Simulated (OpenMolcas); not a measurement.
# A workflow on C10H14 (tert-butylbenzene)

Aim: a single-point energy (HF/ANO-XS-MB), then the energy (CASSCF(8,8)/ANO-XS-VDZ), then the energy (CASPT2(8,8)/ANO-XS-VDZ) of C10H14 (tert-butylbenzene). 

The results are computed with OpenMolcas 26.06.

### Step 1. Starting point

C10H14 has 24 atoms, charge 0, and is taken as a singlet. SMILES: `CC(C)(C)c1ccccc1`. The shape is that of a GFN2-xTB optimisation. This is one conformer, not always the lowest.

Some bond lengths: C1–C2 1.535 Å, C2–C3 1.535 Å, C2–C4 1.531 Å, C2–C5 1.521 Å, C5–C6 1.393 Å, C6–C7 1.382 Å, C7–C8 1.384 Å, C8–C9 1.382 Å, C5–C10 1.389 Å, C9–C10 1.385 Å, C1–H11 1.088 Å, C1–H12 1.086 Å, C1–H13 1.088 Å, C3–H14 1.088 Å, C3–H15 1.086 Å, C3–H16 1.088 Å. Some angles: C1–C2–C3 109.8°, C1–C2–C4 108.1°, C1–C2–C5 109.0°, C3–C2–C4 108.1°, C3–C2–C5 109.0°, C4–C2–C5 112.8°, C2–C5–C6 119.4°, C2–C5–C10 123.0°, C6–C5–C10 117.6°, C5–C6–C7 121.5°.

### Step 2. The energy at HF/ANO-XS-MB (DKH2) (run 1)

input.xyz reads:

```xyz
24

C     -0.140220    -1.505390    -1.559440
C     -0.446490    -1.031090    -0.131660
C      0.216060    -1.973270     0.883580
C     -1.961860    -1.096330     0.077170
C      0.113200     0.370960     0.054590
C      1.481070     0.587000    -0.096920
C      2.034930     1.842930     0.062540
C      1.230220     2.923450     0.379260
C     -0.129080     2.727430     0.532490
C     -0.680070     1.466590     0.371910
H     -0.555890    -2.497670    -1.722590
H      0.929950    -1.551040    -1.741190
H     -0.579940    -0.823130    -2.284250
H      0.029860    -1.624000     1.897220
H      1.290750    -2.025710     0.733850
H     -0.190600    -2.977620     0.784060
H     -2.231700    -0.789730     1.085130
H     -2.303360    -2.119850    -0.064840
H     -2.483600    -0.466530    -0.639760
H      2.133180    -0.237410    -0.344240
H      3.099960     1.978130    -0.060720
H      1.659890     3.906490     0.505100
H     -0.771570     3.560670     0.779470
H     -1.744670     1.355090     0.499260
```

step1.inp reads:

```
&GATEWAY
 COORD
 input.xyz
 BASIS
 ANO-XS-MB
 GROUP
 NoSym

&SEWARD
 RELATIVISTIC
 R02E00

&SCF
 PRORBITALS
 0
```

Run with:

```console
$ export MOLCAS_MEM=1860
$ pymolcas step1.inp > step1.log
```

Standard output, shortened:

```text
--- Start Module: gateway ---
[...]
--- Stop Module: gateway /rc=_RC_ALL_IS_WELL_ ---
--- Start Module: seward ---
[...]
      Basis functions           64
--- Stop Module: seward /rc=_RC_ALL_IS_WELL_ ---
[...]
--- Start Module: scf ---
[...]
       Convergence after  11 Iterations
[...]
::    Total SCF energy                               -385.9786479455
[...]
      Total spin, S                                     0.0000000000
[...]
      Total electronic charge=   74.000000
      Total            charge=   -0.000000
[...]
      Dipole Moment (debye):
      Origin of the operator (angstrom)=    0.1408    0.3535    0.0470
                   X= -1.9369E-01               Y= -4.1884E-01               Z= -5.1821E-02           Total=  4.6436E-01
      Quadrupole Moment (debye*angstrom):
[...]
--- Stop Module: scf /rc=_RC_ALL_IS_WELL_ ---
[...]
```

Wall time 7.2 s (1 thread of Arm Neoverse N1, shared host); peak memory 0.4 GiB.

### Step 3. The energy at CASSCF(8,8)/ANO-XS-VDZ (DKH2, RICD fitting) (run 2)

input.xyz is that of step 2.

step2.input reads:

```
* C10H14 CASSCF
>>> EXPORT MOLCAS_PRINT=2

&GATEWAY
 COORD = input.xyz
 BASIS = ANO-XS-MB
 GROUP = NoSym

&SEWARD
 RELATIVISTIC = R02E00

&RASSCF
 FILEORB = $CurrDir/step1.ScfOrb
 SPIN = 1
 NACTEL = 8 0 0
 INACTIVE = 33
 RAS2 = 8
 ORBLISTING = Nothing
>>> COPY $Project.RunFile RUNFIL1
>>> COPY $Project.RasOrb INPORB

&GATEWAY
 COORD = input.xyz
 BASIS = ANO-XS-VDZ
 GROUP = NoSym
 RICD

&SEWARD
 RELATIVISTIC = R02E00
>>> COPY $Project.RunFile RUNFIL2

&EXPBAS

&RASSCF
 FILEORB = $Project.ExpOrb
 SPIN = 1
 NACTEL = 8 0 0
 INACTIVE = 33
 RAS2 = 8
 ORBLISTING = Nothing
 ORBAPPEAR = Compact
```

Run with:

```console
$ export MOLCAS_MEM=1860
$ pymolcas step2.input > step2.log
```

Standard output, shortened:

```text
--- Start Module: gateway ---
[...]
--- Stop Module: gateway /rc=_RC_ALL_IS_WELL_ ---
[...]
      Basis functions           64
[...]
      Number of active orbitals                  8
[...]
      Spin quantum number                      0.0
[...]
      Active orbitals                            8
[...]
      Number of CSFs                          1764
[...]
      Number of root(s) required                 1
[...]
      Convergence after 15 iterations
[...]
      printout of CI-coefficients larger than  0.05 for root  1
      energy=    -386.069507
      conf/sym  11111111     Coeff  Weight
             1  22220000   0.93250 0.86955
            18  22202000  -0.15333 0.02351
            29  22udud00   0.12071 0.01457
            51  u22du0d0  -0.10966 0.01203
            60  22020200  -0.14993 0.02248
            82  u2d20ud0   0.10977 0.01205
[...]
      Natural orbitals and occupation numbers for root  1
      sym 1:   1.960099   1.981987   1.894766   1.891241   0.109126   0.106176   0.038939   0.017667
      ************************************************************************************************************************
      *                                                    Final results                                                     *
[...]
::    RASSCF root number  1 Total energy:   -386.06950730
[...]
      Basis functions          118
[...]
--- Start Module: expbas ---
[...]
--- Stop Module: expbas /rc=_RC_ALL_IS_WELL_ ---
--- Start Module: rasscf ---
[...]
      Convergence after 11 iterations
[...]
      Natural orbitals and occupation numbers for root  1
      sym 1:   1.960370   1.980741   1.903741   1.900320   0.100428   0.097808   0.037664   0.018928
      ************************************************************************************************************************
      *                                                    Final results                                                     *
[...]
::    RASSCF root number  1 Total energy:   -386.93004418
[...]
      Total electronic charge=   74.000000
      Total            charge=   -0.000000
[...]
      Dipole Moment (debye):
      Origin of the operator (angstrom)=    0.1408    0.3535    0.0470
                   X= -9.9072E-02               Y= -2.1670E-01               Z= -2.7107E-02           Total=  2.3981E-01
      Quadrupole Moment (debye*angstrom):
[...]
--- Stop Module: rasscf /rc=_RC_ALL_IS_WELL_ ---
[...]
```

It took 23 s on 1 thread of Arm Neoverse N1, shared host; peak memory 0.4 GiB.

### Step 4. The energy at CASPT2(8,8)/ANO-XS-VDZ (DKH2, RICD fitting, ipea shift 0.25 Eh, pt2 variant SS) (run 3)

input.xyz is that of step 3.

step3.input reads:

```
&GATEWAY
  Coord=input.xyz
  Basis=ANO-XS-VDZ
  Group=NoSym
  RICD

&SEWARD
  Relativistic=R02E00

&RASSCF
  FileOrb=$CurrDir/step2.RasOrb
  Spin=1
  Nactel=8 0 0
  Inactive=33
  Ras2=8
  OrbListing=Nothing
  OrbAppear=Compact

&CASPT2
  Imaginary=0.2
```

Run with:

```console
$ export MOLCAS_MEM=1860
$ pymolcas step3.input > step3.log
```

Standard output, shortened:

```text
--- Start Module: gateway ---
[...]
--- Stop Module: gateway /rc=_RC_ALL_IS_WELL_ ---
[...]
      Basis functions          118
[...]
--- Start Module: rasscf ---
[...]
      Number of active orbitals                  8
[...]
      Spin quantum number                      0.0
[...]
      Active orbitals                            8
[...]
      Number of CSFs                          1764
[...]
      Number of root(s) required                 1
[...]
      Convergence after  7 iterations
[...]
      printout of CI-coefficients larger than  0.05 for root  1
      energy=    -386.930044
      conf/sym  11111111     Coeff  Weight
             1  22220000  -0.93679 0.87757
            18  22202000   0.14414 0.02078
            29  22udud00  -0.11086 0.01229
            51  u22du0d0   0.10762 0.01158
            60  22020200   0.14087 0.01985
            82  u2d20ud0  -0.10720 0.01149
[...]
      Natural orbitals and occupation numbers for root  1
      sym 1:   1.960370   1.980740   1.903739   1.900319   0.100429   0.097809   0.037664   0.018929
      ************************************************************************************************************************
      *                                                    Final results                                                     *
[...]
::    RASSCF root number  1 Total energy:   -386.93004418
[...]
      Total electronic charge=   74.000000
      Total            charge=   -0.000000
[...]
      Dipole Moment (debye):
      Origin of the operator (angstrom)=    0.1408    0.3535    0.0470
                   X= -9.9054E-02               Y= -2.1667E-01               Z= -2.7103E-02           Total=  2.3977E-01
      Quadrupole Moment (debye*angstrom):
[...]
--- Stop Module: rasscf /rc=_RC_ALL_IS_WELL_ ---
[...]
--- Start Module: caspt2 ---
[...]
      E2 (Variational):          -0.7832922278
      Total energy:            -387.7133364127
[...]
      Reference weight:           0.76922
[...]
::    CASPT2 Root  1     Total energy:   -387.71333641
[...]
--- Stop Module: caspt2 /rc=_RC_ALL_IS_WELL_ ---
[...]
```

Run time: 26 s. Hardware: 1 thread of Arm Neoverse N1, shared host; peak memory 0.084 GiB.

### Step 5. What came out

| quantity | value |
| --- | --- |
| run 1, HF/ANO-XS-MB: total energy | -385.97865 Eh |
| run 1, HF/ANO-XS-MB: dipole moment | 0.46 D |
| run 1, HF/ANO-XS-MB: HOMO energy | -11.81 eV |
| run 1, HF/ANO-XS-MB: LUMO energy | 1.63 eV |
| run 1, HF/ANO-XS-MB: HOMO–LUMO gap | 13.44 eV |
| run 2, CASSCF(8,8)/ANO-XS-VDZ: total energy | -386.93004 Eh |
| run 2, CASSCF(8,8)/ANO-XS-VDZ: dipole moment (CASSCF density) | 0.24 D |
| run 3, CASPT2(8,8)/ANO-XS-VDZ: total energy | -387.71334 Eh |
| run 3, CASPT2(8,8)/ANO-XS-VDZ: dipole moment (CASSCF density) | 0.24 D |

What this shows: Mulliken charges (run 1, HF/ANO-XS-MB) run from -0.69 on C4 to +0.27 on H21; they depend strongly on the basis. Mulliken charges (run 3, CASPT2(8,8)/ANO-XS-VDZ) of the CASSCF density run from -0.47 on C4 to +0.18 on H24.
